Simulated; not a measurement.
# A series on the CsCl structure: TiOs, ZrOs, HfOs: table of relaxed lattice constants and trends, by script

The task is a table of relaxed lattice constants and trends, for a series on the CsCl structure: TiOs, ZrOs, HfOs.

Computed with an electronic-structure code through its Python package. Level of theory: DFT PBEsol, plane waves, PAW.

## Step 1: Starting point

TiOs Pm-3m: It takes space group Pm-3m (No. 221, cubic). Conventional cell: a = 3.080 Å, b = 3.080 Å, c = 3.080 Å, α = 90.00°, β = 90.00°, γ = 90.00°. Ti (site symmetry m-3m) has 8 Os at 2.67 Å as nearest neighbours. Around Os (site symmetry m-3m) lie 8 Ti at 2.67 Å.

ZrOs Pm-3m: It takes space group Pm-3m (No. 221, cubic). Conventional cell: a = 3.230 Å, b = 3.230 Å, c = 3.230 Å, α = 90.00°, β = 90.00°, γ = 90.00°. Zr (site symmetry m-3m) is surrounded by 8 Os at 2.80 Å. Around Os (site symmetry m-3m) lie 8 Zr at 2.80 Å.

HfOs Pm-3m: Symmetry: Pm-3m, No. 221, cubic system. Conventional cell: a = 3.230 Å, b = 3.230 Å, c = 3.230 Å, α = 90.00°, β = 90.00°, γ = 90.00°. Hf (site symmetry m-3m) is surrounded by 8 Os at 2.80 Å. Around Os (site symmetry m-3m) lie 8 Hf at 2.80 Å.

No structure file is read: the coordinates are typed or built in the script.

## Step 2: The script

Contents of run_series.py:

```python
'''Element substitution on the CsCl prototype.'''

import dft as az
import matplotlib.pyplot as plt
import numpy as np
import pandas as pd


def cscl(A, B, a):
    return (
        az.Lattice.cubic(a)
        .space_group(221)
        .atom(A, (0, 0, 0))
        .atom(B, (0.5, 0.5, 0.5))
    )


def ground_state(name, crystal):
    calc = (
        crystal.calculation()
        .scf(extra_bands=4)
        .basis(260)
        .functional('pbesol')
        .kpoints(spacing=0.39)
        .occupations('fermi_dirac', width=0.05)  # smearing steadies the SCF of a metal
        .stress()
        .band_table()
    )
    calc = calc.relax(force_tolerance=0.03, max_steps=60, cell=True)
    return calc.run()

def relaxed_twice(name, crystal):
    # the second pass draws mesh and plane waves anew for the relaxed cell
    first = ground_state(name, crystal)
    again = az.Crystal(lattice=az.Lattice.of(first.lattice.cell_ang))
    for site in first.report['lattice']['sites']:
        again = again.atom(site['symbol'], site['position_frac'])
    return ground_state(name, again)


def volume_per_atom(outcome):
    return abs(np.linalg.det(outcome.lattice.cell_ang)) / len(outcome.lattice.sites)


def main() -> None:
    # the lattice constants below are starting guesses
    phases = {}
    phases['TiOs'] = cscl('Ti', 'Os', 3.08)
    phases['ZrOs'] = cscl('Zr', 'Os', 3.23)
    phases['HfOs'] = cscl('Hf', 'Os', 3.23)

    done = {}
    for name, crystal in phases.items():
        try:
            done[name] = relaxed_twice(name, crystal)
        except az.NonConvergedError as error:
            print(name, 'did not converge:', str(error)[:120])

    rows = [(name, float(np.linalg.norm(o.lattice.cell_ang[0])), volume_per_atom(o)) for name, o in done.items()]
    print(pd.DataFrame(rows, columns=['compound', 'a (A)', 'V (A^3/atom)']).round(4).to_string(index=False))
    plt.figure(figsize=(4.5, 3))
    plt.bar([row[0] for row in rows], [row[1] for row in rows])
    plt.ylabel('a (A)')
    plt.tight_layout()
    plt.savefig('series.png', dpi=100)


if __name__ == '__main__':
    main()
```

## Step 3: Running it

The run is started by

```
$ python run_series.py
```

Standard output:

```text
DeckWarning: basis.ecutwfc = 260 eV is below the records' recommended 420 eV, and the density's cutoff is lower with it unless basis.ecutrho_ratio is high enough to keep the records' density cutoff: compare with a run at a higher cutoff
compound  a (A)  V (A^3/atom)
    TiOs 3.0643       14.3870
    ZrOs 3.2448       17.0813
    HfOs 3.2262       16.7900
```

(Warnings from the package without file and line.)

It took 22 s on 1 thread of Arm Neoverse V2, shared host; peak memory 0.46 GiB.

Lines on the test bed's own set-up are left out of the output.

## Step 4: The engine's runs

The 6 runs, in the order started:

```
run          system  energy (eV/atom)  final volume (Å³/atom)  pressure (GPa)  SCF cycles in all  CPU time (s)
  1  TiOs (2 atoms)        -6862.4368                   14.39           -0.02                 86           7.1
  2  TiOs (2 atoms)        -6862.4368                   14.39           -0.02                 14           1.1
  3  ZrOs (2 atoms)        -7689.9484                   17.08            0.01                 80           4.6
  4  ZrOs (2 atoms)        -7689.9484                   17.08            0.01                 14          0.74
  5  HfOs (2 atoms)       -13424.4660                   16.79           -0.03                 64           4.4
  6  HfOs (2 atoms)       -13424.4660                   16.79           -0.03                 16             1
```

Energies are free energies F = E - TS of the smeared occupations. Totals carry meaning only in balanced differences at one level of theory.

## Step 5: Path of the relaxation of run 5

The steps of the relaxation:

```
step  energy from step 1 (eV/cell)  largest force component (eV/Å)  pressure (GPa)  volume (Å³)
   1                        0.0000                          0.0000           -0.83        33.70
   2                       -0.1308                          0.0000            6.00        33.25
   3                       -0.0170                          0.0000            0.00        33.64
   4                       -0.0170                          0.0000           -0.57        33.64
   5                       -0.0284                          0.0000           -0.19        33.61
   6                       -0.0341                          0.0000            0.00        33.59
   7                        0.0306                          0.0000           -0.06        33.59
   8                        0.0287                          0.0000            0.00        33.58
   9                        0.0287                          0.0000           -0.03        33.58
```

Step 1 is the start. Steps 4, 7, 9 each repeat the geometry before them on a plane-wave basis chosen anew, so the energy can jump there without any move. Step 2 was tried and not accepted. The walk judges its steps with a correction for the finite basis (Pulay term) that this column leaves out, so accepted steps can climb here and lower ones be refused. The cutoff lies under the recommended one, as the log warns, so the cell and pressures carry a basis error.

|  | before | after | change |
| --- | --- | --- | --- |
| a (Å) | 3.230 | 3.226 | -0.1 % |
| b (Å) | 3.230 | 3.226 | -0.1 % |
| c (Å) | 3.230 | 3.226 | -0.1 % |
| volume (Å³/atom) | 16.85 | 16.79 | -0.4 % |
| shortest distance (Å) | 2.797 | 2.794 | -0.1 % |
| space group (0.01 Å) | Pm-3m | Pm-3m | same |

The run keeps the 48 symmetry operations of the start, so it could not have lowered the symmetry.

## Step 6: How the relaxation of run 6 went

Relaxation path:

| step | energy from step 1 (eV/cell) | largest force component (eV/Å) | pressure (GPa) | volume (Å³) |
| --- | --- | --- | --- | --- |
| 1 | 0.0000 | 0.0000 | -0.03 | 33.58 |
| 2 | 0.0000 | 0.0000 | -0.03 | 33.58 |

Step 1 is the start. Step 2 repeats the geometry before it on a plane-wave basis chosen anew for that cell, so its energy need not be comparable with the rows above. The cutoff lies under the recommended one, as the log warns, so the cell and pressures carry a basis error.

|  | before | after | change |
| --- | --- | --- | --- |
| a (Å) | 3.226 | 3.226 | 0.0 % |
| b (Å) | 3.226 | 3.226 | 0.0 % |
| c (Å) | 3.226 | 3.226 | 0.0 % |
| volume (Å³/atom) | 16.79 | 16.79 | 0.0 % |
| shortest distance (Å) | 2.794 | 2.794 | 0.0 % |
| space group (0.01 Å) | Pm-3m | Pm-3m | same |

Forces and stress were held to the start's 48 operations: a distortion of lower symmetry was not tested.

## Step 7: Summary of results

| quantity | value |
| --- | --- |
| runs compared | 6 |
| TiOs (run 1): relaxed volume, space group | 14.39 Å³/atom, Pm-3m |
| TiOs (run 2): relaxed volume, space group | 14.39 Å³/atom, Pm-3m |
| ZrOs (run 3): relaxed volume, space group | 17.08 Å³/atom, Pm-3m |
| ZrOs (run 4): relaxed volume, space group | 17.08 Å³/atom, Pm-3m |
| HfOs (run 5): relaxed volume, space group | 16.79 Å³/atom, Pm-3m |
| HfOs (run 6): relaxed volume, space group | 16.79 Å³/atom, Pm-3m |

In words: Runs 1, 2, 3, 4, 5, 6: each has a cutoff under the recommended one, so what rests on them isn't a property of the system. From smallest to largest: TiOs (14.39 Å³), HfOs (16.79 Å³) and ZrOs (17.08 Å³). The largest is 19 % above the smallest. Caveats:
- The cutoff lies under the one recommended for these potentials.
- For the metals among these cells the mesh is coarse, so their volumes and pressures are rough.
- Spin-orbit coupling, which matters for elements this heavy, is left out.
- The cells are built on a prototype by substitution; a member may or may not take this structure in nature. Whether this is the phase that is stable at ambient conditions was not tested.
